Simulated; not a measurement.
# GaW: a trial structure relaxed, part 2 of 3

Aim: relax a trial structure of GaW and see where it ends.

DFT PBE, scalar-relativistic, plane waves, PAW. Earlier steps stand in the parts before.

### Step 3. A loose first relaxation

Contents of input.yaml:

```yaml
crystal:
  lattice:
    - [3.63751655, 0.0, 0.0]
    - [-1.81875828, 3.15018174, 0.0]
    - [0.0, 0.0, 5.19645262]
  atoms:
    - { symbol: Ga, position: [0.33333333, 0.66666667, 0.25] }
    - { symbol: Ga, position: [0.66666667, 0.33333333, 0.75] }
    - { symbol: W, position: [0.0, 0.0, 0.0] }
    - { symbol: W, position: [0.0, 0.0, 0.5] }
basis:
  ecutwfc: 420
kpoints:
  mp_grid: { grid: [6, 6, 4] }
hamiltonian:
  xc: pbe
scf:
  occupations: { method: gaussian, width: 0.1 }
  lower_state_search: "off"
output:
  forces: true
  stress: true
  eigenvalues: true
relax:
  adjacent_minimum: "off"
  f_tol: 0.04
  max_steps: 70
  cell: { stress_tol: 0.4 }
```

Launch:

```sh
$ dft run input.yaml --threads 1 --pin off --max-ram 2560MiB --backend cpu --events-out ev --progress --plain --runs-dir out
```

What it wrote:

```text
Warning: RAYON_NUM_THREADS=1 ignored (pool sized by the plan → 1); use --threads N
Engine: dft, x86_64-unknown-linux-gnu
Pseudopotentials: kind: paw
Pseudopotential: Ga, paw, valence charge 13, recommended cutoff 420 eV (normal), Ga.paw
Pseudopotential: W, paw, valence charge 14, recommended cutoff 420 eV (normal), W.paw
Functional definition: PBE
  parameter kappa = 0.804
  parameter beta = 0.06672455060314922
  exchange = pbe_x(kappa = kappa, mu = beta*pi^2/3)
  correlation = pbe_c(beta = beta)
Crystal: 4 atoms, lattice volume = 59.545 Å³
Basis set: ecut = 420 eV, 1157 PW (Γ), exchange–correlation on 50×50×72 points (8 copies of the dense FFT grid, shifted against one another)
Bands: 33, of which v1, the nominal top of the filled ones, is band 27 counted from 1 (26 counted from 0)
Symmetry: 24 space group operations
Space group: P63/mmc (ITA 194), of the structure as read, at distance tolerance 3.9e-5 Å
k-points: 21 of 144
Non-local potential: Ga, projectors of the file, l = 0: 2, l = 1: 2, l = 2: 3, l = 3: 1
Non-local potential: W, projectors of the file, l = 0: 3, l = 1: 2, l = 2: 2, l = 3: 1
PAW form: soft (Blöchl's): semilocal exchange-correlation on the pseudo side does not see the compensation charge
PAW one-centre angular grid: Ga, 590 points (default); XC on 64 Gauss nodes
PAW one-centre angular grid: W, 590 points (default); XC on 64 Gauss nodes
Initial density: superposition of atomic densities (neutral atoms: chi_scale 0, normalization atom), corrected by the library's trained network
Initial wavefunctions: pseudopotential atomic-orbital guess
Functional: x = pbe(κ = 0.804, μ = 0.2195149727645171), c = pbe(β = 0.06672455060314922)
SCF iter   1: F=—  HF=-28330.638316 eV  |F-HF|=—  |Δ(HF+E_count)|=         —  Δρ=6.87e-3  dr2=1.94e-2  ethr=1.77e-3  ⟨swp⟩=5.2  Hψ=2996  notcnv=0  defer=1
preconditioner: auto → Kerker (q_TF=auto, 2.684 Å⁻¹)  [metal: Δε(μ)=0.040 eV  Ē_g=11.988 eV  σ=0.100 eV  W_gap=0.22  n_scr=22 (ndim 8)  ℏωp=29.7 eV  f_vac=0.000  D(μ)=3.15/eV (n_scr^D=22)]
SCF iter   2: F=—  HF=-28330.633594 eV  |F-HF|=—  |Δ(HF+E_count)|=   4.72e-3  Δρ=3.77e-3  dr2=6.15e-3  ethr=3.59e-5  ⟨swp⟩=1.0  Hψ=861  notcnv=0  defer=1
SCF iter   3: F=—  HF=-28330.632399 eV  |F-HF|=—  |Δ(HF+E_count)|=   1.19e-3  Δρ=1.15e-3  dr2=6.27e-4  ethr=1.14e-5  ⟨swp⟩=2.4  Hψ=1187  notcnv=0  defer=1
SCF iter   4: F=—  HF=-28330.631945 eV  |F-HF|=—  |Δ(HF+E_count)|=   4.54e-4  Δρ=4.40e-4  dr2=9.74e-5  ethr=1.16e-6  ⟨swp⟩=2.0  Hψ=1040  notcnv=0  defer=1
SCF iter   5: F=—  HF=-28330.631909 eV  |F-HF|=—  |Δ(HF+E_count)|=   3.66e-5  Δρ=8.48e-5  dr2=4.67e-6  ethr=1.80e-7  ⟨swp⟩=2.8  Hψ=1236  notcnv=0  defer=1
SCF iter   6: F=—  HF=-28330.631909 eV  |F-HF|=—  |Δ(HF+E_count)|=   3.83e-8  Δρ=2.89e-5  dr2=4.84e-7  ethr=8.65e-9  ⟨swp⟩=2.6  Hψ=1074  notcnv=0  defer=1
SCF iter   7: F=-28330.631909 eV  HF=-28330.631909 eV  |F-HF|=2.82e-9  |Δ(HF+E_count)|=   1.44e-7  Δρ=6.24e-6  dr2=2.30e-8  ethr=1.85e-10  ⟨swp⟩=8.0  Hψ=2730  notcnv=0
SCF 1 converged in 7 iterations: F = -28330.631909 eV  dr2 = 2.30e-8
relax step   1: F+E_penalty+E_count = -28330.63190881 eV  Δ(F+E_penalty+E_count) = +0.000e0 eV  max|allowed force component| = 6.939e-17 eV/Å  Δτ_max = 0.0000 Å  P = +45.326 GPa  Ω = 59.545 Å³  (7 SCF iters, dr2 threshold 1.00e-7 eV, accepted)
Crystal: 4 atoms, lattice volume = 65.861 Å³
Basis set: ecut = 420 eV, 1255 PW (Γ), exchange–correlation on 50×50×72 points (8 copies of the dense FFT grid, shifted against one another)
Initial density: handed on by an earlier stage of this run
Initial wavefunctions: those handed on with the density
iter 1 solved again at ethr=1.08e-4 eV; its pass at ethr=3.10e-3 eV (dr2=5.85e-2 eV) is discarded
SCF iter   1: F=—  HF=-28331.915211 eV  |F-HF|=—  |Δ(HF+E_count)|=         —  Δρ=7.79e-3  dr2=5.78e-2  ethr=1.08e-4  ⟨swp⟩=1.1  Hψ=3840  notcnv=0
preconditioner: auto → Resta (q_TF=auto, 2.639 Å⁻¹)  ε∞=7.0  [insulator: Δε(μ)=0.111 eV  Ē_g=11.493 eV  σ=0.100 eV  W_gap=0.56  n_scr=22 (ndim 8)  ℏωp=28.2 eV  f_vac=0.000  D(μ)=3.71/eV (n_scr^D=34)  ε∞_Penn≈7.0]
SCF iter   2: F=—  HF=-28331.904221 eV  |F-HF|=—  |Δ(HF+E_count)|=   1.10e-2  Δρ=4.12e-3  dr2=1.87e-2  ethr=1.07e-4  ⟨swp⟩=1.2  Hψ=706  notcnv=0
SCF iter   3: F=—  HF=-28331.899696 eV  |F-HF|=—  |Δ(HF+E_count)|=   4.52e-3  Δρ=1.30e-3  dr2=8.08e-4  ethr=3.46e-5  ⟨swp⟩=2.0  Hψ=1092  notcnv=0
SCF iter   4: F=—  HF=-28331.898804 eV  |F-HF|=—  |Δ(HF+E_count)|=   8.92e-4  Δρ=5.26e-4  dr2=1.43e-4  ethr=1.50e-6  ⟨swp⟩=2.5  Hψ=1285  notcnv=0
SCF iter   5: F=—  HF=-28331.898880 eV  |F-HF|=—  |Δ(HF+E_count)|=   7.57e-5  Δρ=1.92e-4  dr2=4.31e-5  ethr=2.65e-7  ⟨swp⟩=2.0  Hψ=1258  notcnv=0
SCF iter   6: F=—  HF=-28331.898871 eV  |F-HF|=—  |Δ(HF+E_count)|=   8.26e-6  Δρ=3.29e-5  dr2=7.66e-7  ethr=7.98e-8  ⟨swp⟩=2.9  Hψ=1264  notcnv=0
SCF iter   7: F=-28331.898872 eV  HF=-28331.898872 eV  |F-HF|=1.15e-8  |Δ(HF+E_count)|=   3.98e-7  Δρ=1.27e-5  dr2=1.18e-7  ethr=7.41e-10  ⟨swp⟩=6.2  Hψ=2995  notcnv=0
SCF 2 converged in 7 iterations: F = -28331.898872 eV  dr2 = 1.18e-7
relax step   2: F+E_penalty+E_count = -28331.89887185 eV  Δ(F+E_penalty+E_count) = -1.267e0 eV  max|allowed force component| = 9.425e-17 eV/Å  Δτ_max = 0.0000 Å  P = +17.134 GPa  Ω = 65.861 Å³  energy of the carried Pulay correction = -3.301e-3 eV  (7 SCF iters, dr2 threshold 4.00e-7 eV, accepted)
Crystal: 4 atoms, lattice volume = 70.257 Å³
Basis set: ecut = 420 eV, 1387 PW (Γ), exchange–correlation on 50×50×72 points (8 copies of the dense FFT grid, shifted against one another)
iter 1 solved again at ethr=2.84e-5 eV; its pass at ethr=3.10e-3 eV (dr2=1.53e-2 eV) is discarded
SCF iter   1: F=—  HF=-28332.227562 eV  |F-HF|=—  |Δ(HF+E_count)|=         —  Δρ=4.08e-3  dr2=1.61e-2  ethr=2.84e-5  ⟨swp⟩=1.9  Hψ=3871  notcnv=0
preconditioner: auto → Kerker (q_TF=auto, 2.611 Å⁻¹)  [metal: Δε(μ)=0.011 eV  Ē_g=11.070 eV  σ=0.100 eV  W_gap=0.06  n_scr=22 (ndim 8)  ℏωp=27.3 eV  f_vac=0.000  D(μ)=5.06/eV (n_scr^D=54)]
SCF iter   2: F=—  HF=-28332.225285 eV  |F-HF|=—  |Δ(HF+E_count)|=   2.28e-3  Δρ=2.44e-3  dr2=6.72e-3  ethr=2.84e-5  ⟨swp⟩=1.0  Hψ=694  notcnv=0
SCF iter   3: F=—  HF=-28332.223805 eV  |F-HF|=—  |Δ(HF+E_count)|=   1.48e-3  Δρ=4.64e-4  dr2=1.33e-4  ethr=1.24e-5  ⟨swp⟩=3.0  Hψ=1139  notcnv=0
SCF iter   4: F=—  HF=-28332.223835 eV  |F-HF|=—  |Δ(HF+E_count)|=   3.01e-5  Δρ=3.69e-4  dr2=7.86e-5  ethr=2.45e-7  ⟨swp⟩=3.5  Hψ=1550  notcnv=0
SCF iter   5: F=—  HF=-28332.223840 eV  |F-HF|=—  |Δ(HF+E_count)|=   4.99e-6  Δρ=1.32e-4  dr2=2.43e-5  ethr=1.46e-7  ⟨swp⟩=2.0  Hψ=1092  notcnv=0
SCF iter   6: F=—  HF=-28332.223840 eV  |F-HF|=—  |Δ(HF+E_count)|=   5.86e-7  Δρ=4.36e-5  dr2=2.28e-6  ethr=4.51e-8  ⟨swp⟩=2.0  Hψ=818  notcnv=0
SCF iter   7: F=-28332.223840 eV  HF=-28332.223840 eV  |F-HF|=2.43e-8  |Δ(HF+E_count)|=   2.14e-7  Δρ=1.06e-5  dr2=1.12e-7  ethr=7.41e-10  ⟨swp⟩=6.8  Hψ=3229  notcnv=0
SCF 3 converged in 7 iterations: F = -28332.223840 eV  dr2 = 1.12e-7
relax step   3: F+E_penalty+E_count = -28332.22383986 eV  Δ(F+E_penalty+E_count) = -3.250e-1 eV  max|allowed force component| = 1.388e-17 eV/Å  Δτ_max = 0.0000 Å  P = +4.039 GPa  Ω = 70.257 Å³  energy of the carried Pulay correction = -5.407e-3 eV  (7 SCF iters, dr2 threshold 4.00e-7 eV, accepted)
[... from here on, the SCF cycles and remarks between the steps are left out ...]
relax step   4: F+E_penalty+E_count = -28332.26993777 eV  Δ(F+E_penalty+E_count) = -4.610e-2 eV  max|allowed force component| = 6.245e-17 eV/Å  Δτ_max = 0.0000 Å  P = -0.187 GPa  Ω = 71.625 Å³  energy of the carried Pulay correction = -6.025e-3 eV  (6 SCF iters, dr2 threshold 4.00e-7 eV, accepted)
relax step   5: F+E_penalty+E_count = -28332.29576232 eV  Δ(F+E_penalty+E_count) = -2.582e-2 eV  max|allowed force component| = 1.295e-16 eV/Å  Δτ_max = 0.0000 Å  P = +0.044 GPa  Ω = 70.995 Å³  energy of the carried Pulay correction = -5.727e-3 eV  (6 SCF iters, dr2 threshold 4.00e-7 eV, accepted)
relax step   6: F+E_penalty+E_count = -28332.32465691 eV  Δ(F+E_penalty+E_count) = -2.889e-2 eV  max|allowed force component| = 7.517e-17 eV/Å  Δτ_max = 0.0000 Å  P = -1.123 GPa  Ω = 70.885 Å³  energy of the carried Pulay correction = -5.662e-3 eV  (6 SCF iters, dr2 threshold 4.00e-7 eV, accepted)
relax step   7: F+E_penalty+E_count = -28332.37742736 eV  Δ(F+E_penalty+E_count) = -5.277e-2 eV  max|allowed force component| = 7.401e-17 eV/Å  Δτ_max = 0.0000 Å  P = -0.870 GPa  Ω = 69.425 Å³  energy of the carried Pulay correction = -4.955e-3 eV  (6 SCF iters, dr2 threshold 4.00e-7 eV, accepted)
relax step   8: F+E_penalty+E_count = -28332.50838910 eV  Δ(F+E_penalty+E_count) = -1.310e-1 eV  max|allowed force component| = 8.327e-17 eV/Å  Δτ_max = 0.0000 Å  P = -0.798 GPa  Ω = 67.766 Å³  energy of the carried Pulay correction = -4.135e-3 eV  (7 SCF iters, dr2 threshold 4.00e-7 eV, accepted)
relax step   9: F+E_penalty+E_count = -28332.73028390 eV  Δ(F+E_penalty+E_count) = -2.219e-1 eV  max|allowed force component| = 4.510e-17 eV/Å  Δτ_max = 0.0000 Å  P = -0.602 GPa  Ω = 65.727 Å³  energy of the carried Pulay correction = -3.105e-3 eV  (6 SCF iters, dr2 threshold 4.00e-7 eV, accepted)
relax step  10: F+E_penalty+E_count = -28332.87102833 eV  Δ(F+E_penalty+E_count) = -1.407e-1 eV  max|allowed force component| = 9.252e-17 eV/Å  Δτ_max = 0.0000 Å  P = +0.584 GPa  Ω = 63.277 Å³  energy of the carried Pulay correction = -1.830e-3 eV  (7 SCF iters, dr2 threshold 4.00e-7 eV, accepted)
relax step  11: F+E_penalty+E_count = -28332.88123912 eV  Δ(F+E_penalty+E_count) = -1.021e-2 eV  max|allowed force component| = 1.422e-16 eV/Å  Δτ_max = 0.0000 Å  P = -0.113 GPa  Ω = 62.706 Å³  energy of the carried Pulay correction = -1.522e-3 eV  (6 SCF iters, dr2 threshold 4.00e-7 eV, accepted)
relax step  12: F+E_penalty+E_count = -28333.44488632 eV  Δ(F+E_penalty+E_count) = -5.636e-1 eV  max|allowed force component| = 1.527e-16 eV/Å  Δτ_max = 0.0000 Å  P = +8.970 GPa  Ω = 62.706 Å³  stress off target by 2.51e1 GPa  SCF on the basis re-selected at this cell (its energy is not comparable with the rows above)  (7 SCF iters)
relax step  13: F+E_penalty+E_count = -28333.77652514 eV  Δ(F+E_penalty+E_count) = -3.316e-1 eV  max|allowed force component| = 7.401e-17 eV/Å  Δτ_max = 0.0000 Å  P = +6.119 GPa  Ω = 62.886 Å³  energy of the carried Pulay correction = +8.154e-6 eV  (6 SCF iters, dr2 threshold 4.00e-7 eV, accepted)
relax step  14: F+E_penalty+E_count = -28334.08690098 eV  Δ(F+E_penalty+E_count) = -3.104e-1 eV  max|allowed force component| = 1.688e-16 eV/Å  Δτ_max = 0.0000 Å  P = +4.968 GPa  Ω = 62.645 Å³  energy of the carried Pulay correction = +2.035e-4 eV  (6 SCF iters, dr2 threshold 4.00e-7 eV, accepted)
relax step  15: F+E_penalty+E_count = -28334.44518093 eV  Δ(F+E_penalty+E_count) = -3.583e-1 eV  max|allowed force component| = 1.295e-16 eV/Å  Δτ_max = 0.0000 Å  P = +5.676 GPa  Ω = 61.865 Å³  energy of the carried Pulay correction = +6.213e-4 eV  (6 SCF iters, dr2 threshold 4.00e-7 eV, accepted)
relax step  16: F+E_penalty+E_count = -28334.75519932 eV  Δ(F+E_penalty+E_count) = -3.100e-1 eV  max|allowed force component| = 8.095e-17 eV/Å  Δτ_max = 0.0000 Å  P = +7.034 GPa  Ω = 60.979 Å³  energy of the carried Pulay correction = +1.060e-3 eV  (6 SCF iters, dr2 threshold 4.00e-7 eV, accepted)
relax step  17: F+E_penalty+E_count = -28334.91508272 eV  Δ(F+E_penalty+E_count) = -1.599e-1 eV  max|allowed force component| = 7.864e-17 eV/Å  Δτ_max = 0.0000 Å  P = -0.380 GPa  Ω = 62.853 Å³  energy of the carried Pulay correction = +3.802e-4 eV  (6 SCF iters, dr2 threshold 4.00e-7 eV, accepted)
relax step  18: F+E_penalty+E_count = -28334.98083996 eV  Δ(F+E_penalty+E_count) = -6.576e-2 eV  max|allowed force component| = 2.012e-16 eV/Å  Δτ_max = 0.0000 Å  P = +3.568 GPa  Ω = 61.445 Å³  energy of the carried Pulay correction = +1.058e-3 eV  (6 SCF iters, dr2 threshold 4.00e-7 eV, accepted)
relax step  19: F+E_penalty+E_count = -28334.99220600 eV  Δ(F+E_penalty+E_count) = -1.137e-2 eV  max|allowed force component| = 3.701e-17 eV/Å  Δτ_max = 0.0000 Å  P = -0.297 GPa  Ω = 62.549 Å³  energy of the carried Pulay correction = +6.121e-4 eV  (5 SCF iters, dr2 threshold 4.00e-7 eV, accepted)
relax step  20: F+E_penalty+E_count = -28334.99238478 eV  Δ(F+E_penalty+E_count) = -1.788e-4 eV  max|allowed force component| = 7.170e-17 eV/Å  Δτ_max = 0.0000 Å  P = -0.000 GPa  Ω = 62.467 Å³  energy of the carried Pulay correction = +6.429e-4 eV  (3 SCF iters, dr2 threshold 4.00e-7 eV, accepted)
relax step  21: F+E_penalty+E_count = -28335.03103311 eV  Δ(F+E_penalty+E_count) = -3.865e-2 eV  max|allowed force component| = 9.946e-17 eV/Å  Δτ_max = 0.0000 Å  P = +0.966 GPa  Ω = 62.467 Å³  stress off target by 2.76e0 GPa  SCF on the basis re-selected at this cell (its energy is not comparable with the rows above)  (6 SCF iters)
relax step  22: F+E_penalty+E_count = -28335.03642809 eV  Δ(F+E_penalty+E_count) = -5.395e-3 eV  max|allowed force component| = 8.789e-17 eV/Å  Δτ_max = 0.0000 Å  P = +0.194 GPa  Ω = 62.714 Å³  energy of the carried Pulay correction = -8.031e-5 eV  (5 SCF iters, dr2 threshold 4.00e-7 eV, accepted)
relax step  23: F+E_penalty+E_count = -28335.03664075 eV  Δ(F+E_penalty+E_count) = -2.127e-4 eV  max|allowed force component| = 6.245e-17 eV/Å  Δτ_max = 0.0000 Å  P = +0.011 GPa  Ω = 62.775 Å³  energy of the carried Pulay correction = -9.982e-5 eV  (3 SCF iters, dr2 threshold 4.00e-7 eV, accepted)
iter 1 solved again at ethr=2.46e-9 eV; its pass at ethr=3.10e-3 eV (dr2=1.33e-6 eV) is discarded
SCF iter   1: F=—  HF=-28335.036771 eV  |F-HF|=—  |Δ(HF+E_count)|=         —  Δρ=1.27e-4  dr2=3.80e-7  ethr=2.46e-9  ⟨swp⟩=3.9  Hψ=4999  notcnv=0
SCF iter   2: F=—  HF=-28335.036760 eV  |F-HF|=—  |Δ(HF+E_count)|=   1.08e-5  Δρ=6.45e-5  dr2=1.04e-7  ethr=7.04e-10  ⟨swp⟩=2.0  Hψ=903  notcnv=0
SCF iter   3: F=—  HF=-28335.036765 eV  |F-HF|=—  |Δ(HF+E_count)|=   4.91e-6  Δρ=1.38e-5  dr2=1.69e-8  ethr=1.93e-10  ⟨swp⟩=2.0  Hψ=903  notcnv=0
SCF iter   4: F=-28335.036765 eV  HF=-28335.036765 eV  |F-HF|=1.05e-8  |Δ(HF+E_count)|=   1.81e-7  Δρ=3.33e-6  dr2=1.53e-9  ethr=4.74e-12  ⟨swp⟩=3.2  Hψ=2893  notcnv=0
SCF 24 converged in 4 iterations: F = -28335.036765 eV  dr2 = 1.53e-9
relax step  24: F+E_penalty+E_count = -28335.03676490 eV  Δ(F+E_penalty+E_count) = -1.242e-4 eV  max|allowed force component| = 9.368e-17 eV/Å  Δτ_max = 0.0000 Å  P = +0.009 GPa  Ω = 62.775 Å³  stress off target by 1.14e-2 GPa  SCF on the basis re-selected at this cell (its energy is not comparable with the rows above)  (4 SCF iters)
basis re-selected at this cell: Δ(F+E_penalty+E_count) = -1.242e-4 eV, ΔP = -0.002 GPa vs the last step (what re-selecting the basis moved, of the pressure what is left beyond the Pulay correction that the steps carried, after the strain that the cell walked since its last selection, with what the two solves' SCF thresholds leave and, on support functions, any second-order correction that the steps lacked; it is no measure of the basis error at this ecutwfc). This SCF's stress stands 1.14e-2 GPa from its target on what of the cell is left free (relax.cell.stress_tol is 4.00e-1 GPa) and its largest allowed force component is 9.37e-17 eV/Å (relax.f_tol is 4.00e-2 eV/Å): within both
SCF converged after 4 iterations
Free energy (F): -28335.036765 eV
Harris-Foulkes:  -28335.036765 eV  (|F-HF|=1.05e-8)
Internal energy: -28335.023412 eV  (E = F + TS)
E sigma→0 (E₀):  -28335.030089 eV
Entropy (-TS):   -0.013353 eV (-3.338 meV/atom)
Fermi energy:    17.485885 eV
--- Per-component energies (eV) ---
  E_band       = -173.592348
  E_kinetic    = 1131.828623
  E_local      = -4485.147846  (includes V_loc(G=0)·N_el)
  E_nonlocal   = 849.074479
  E_hartree    = 1996.946443
  E_xc         = -672.828792
  E_vxc        = -594.678502  (∫ρ·V_xc dr)
  E_paw        = -21100.421011  (= ΣΔE_a)
  E_vpaw       = -1068.561682  (= ΣTr[D̂ρ^β])
  E_aug_tail   = -0.000377  (compensation charges beyond the density's cutoff)
  E_ewald      = -6054.474931
  E_smearing   = -0.013353  (= −TS)
  E_closure    = 0.000000  (closes the sum)
  Σ components = -28335.036765   (vs F -28335.036765, Δ=0.00e0)
--- Forces (eV/Å), atoms counted from 1 ---
  atom   1  Ga     0.00000000     0.00000000    -0.00000000
  atom   2  Ga    -0.00000000    -0.00000000     0.00000000
  atom   3  W      0.00000000    -0.00000000    -0.00000000
  atom   4  W     -0.00000000    -0.00000000     0.00000000
  max |Σ_I F_I| component: 3.24e-17 eV/Å
--- Stress (GPa, compression-positive) ---
        0.011435       0.000000       0.000000
        0.000000       0.011435      -0.000000
        0.000000      -0.000000       0.004403
  P = ⅓ Tr σ = 0.0091 GPa (0.091 kbar)
--- Band table (eV; the first three rows and the last of 21) ---
  k-point 0: bands = ["-56.5445", "-56.5445", "-20.9601", "-20.9498", "-20.3209", "-20.3209", "-20.3208", "-20.3208", "2.6003", "2.6094", "2.6094", "2.6152", "2.6152", "2.6173", "2.8153", "2.8153", "2.8283", "2.8283", "6.0504", "7.8017", "9.5615", "12.5883", "15.0971", "15.3506", "16.9444", "16.9444", "17.0641", "17.0641", "19.4776", "19.4776", "19.6851", "19.6851", "22.4530"]
  k-point 1: bands = ["-56.5445", "-56.5445", "-20.9586", "-20.9513", "-20.3209", "-20.3209", "-20.3208", "-20.3208", "2.6029", "2.6103", "2.6103", "2.6144", "2.6144", "2.6149", "2.8172", "2.8172", "2.8264", "2.8264", "6.2078", "7.3315", "10.1965", "12.2230", "15.1116", "15.2739", "16.9620", "16.9620", "17.0467", "17.0467", "19.5057", "19.5057", "19.6522", "19.6522", "23.0110"]
  k-point 2: bands = ["-56.5445", "-56.5445", "-20.9549", "-20.9549", "-20.3208", "-20.3208", "-20.3208", "-20.3208", "2.6090", "2.6090", "2.6123", "2.6123", "2.6123", "2.6123", "2.8219", "2.8219", "2.8219", "2.8219", "6.6624", "6.6624", "11.2941", "11.2941", "15.1660", "15.1660", "17.0044", "17.0044", "17.0044", "17.0044", "19.5766", "19.5766", "19.5766", "19.5766", "24.3365"]
  k-point 20: bands = ["-56.4738", "-56.4738", "-20.8847", "-20.8847", "-20.8839", "-20.8839", "-20.8152", "-20.8152", "2.6667", "2.6667", "2.6715", "2.6715", "2.6998", "2.6998", "2.7046", "2.7046", "2.8151", "2.8151", "12.7912", "12.7912", "13.8811", "13.8811", "14.5498", "14.5498", "14.9164", "14.9164", "15.9470", "15.9470", "19.8893", "19.8893", "20.0555", "20.0555", "20.4744"]
--- Relaxed structure (21 steps of the walk, 21 accepted, 3 SCFs on fresh bases) ---
  F+E_penalty+E_count = -28335.03676490 eV   max|allowed force component| = 9.368e-17 eV/Å   (the final SCF, on the basis selected at the relaxed cell)
  cell:  # Å, volume = 62.7752 Å³
    - [2.8772798630889596, 2.2834237719156097e-9, 3.2035018981990467e-17]
    - [-1.4386399335219826, 2.491797454090739, -1.6017509513012304e-17]
    - [4.576431639711187e-17, 4.019480974322139e-32, 8.755755014602832]
  atoms:
    - { symbol: Ga, position: [0.3333333333333333, 0.6666666666666666, 0.25000000000000006] }
    - { symbol: Ga, position: [0.6666666666666667, 0.33333333333333337, 0.7500000000000001] }
    - { symbol: W, position: [1.425240429538906e-34, 6.686870941812089e-35, -6.113788515842764e-35] }
    - { symbol: W, position: [0.0, -1.2657291399329487e-34, 0.5000000000000001] }
```

Wall time 29 s (1 thread of AMD EPYC 9R45 (Zen 5), shared host); peak memory 0.4 GiB.

Relaxation path:

```
step  E - E(step 1) (eV/cell)  largest force component (eV/Å)  pressure (GPa)  volume (Å³)
   1                   0.0000                          0.0000           45.33        59.55
   2                  -1.2670                          0.0000           17.13        65.86
   3                  -1.5919                          0.0000            4.04        70.26
   4                  -1.6380                          0.0000           -0.19        71.63
   5                  -1.6639                          0.0000            0.04        71.00
   6                  -1.6927                          0.0000           -1.12        70.88
   7                  -1.7455                          0.0000           -0.87        69.43
   8                  -1.8765                          0.0000           -0.80        67.77
   9                  -2.0984                          0.0000           -0.60        65.73
  10                  -2.2391                          0.0000            0.58        63.28
  11                  -2.2493                          0.0000           -0.11        62.71
  12                  -2.8130                          0.0000            8.97        62.71
  13                  -3.1446                          0.0000            6.12        62.89
  14                  -3.4550                          0.0000            4.97        62.64
  15                  -3.8133                          0.0000            5.68        61.87
  16                  -4.1233                          0.0000            7.03        60.98
  17                  -4.2832                          0.0000           -0.38        62.85
  18                  -4.3489                          0.0000            3.57        61.44
  19                  -4.3603                          0.0000           -0.30        62.55
  20                  -4.3605                          0.0000            0.00        62.47
  21                  -4.3991                          0.0000            0.97        62.47
  22                  -4.4045                          0.0000            0.19        62.71
  23                  -4.4047                          0.0000            0.01        62.78
  24                  -4.4049                          0.0000            0.01        62.78
```

Step 1 is the start. Steps 12, 21, 24 each repeat the geometry before them on a plane-wave basis chosen anew, so the energy can jump there without any move.

|  | before | after | change |
| --- | --- | --- | --- |
| a (Å) | 3.638 | 2.877 | -20.9 % |
| b (Å) | 3.638 | 2.877 | -20.9 % |
| c (Å) | 5.196 | 8.756 | +68.5 % |
| volume (Å³/atom) | 14.89 | 15.69 | +5.4 % |
| shortest distance (Å) | 2.469 | 2.748 | +11.3 % |
| space group (0.01 Å) | P6_3/mmc | P6_3/mmc | same |

The run keeps the 24 symmetry operations of the start, so it could not have lowered the symmetry.

[end of part 2 of 3]
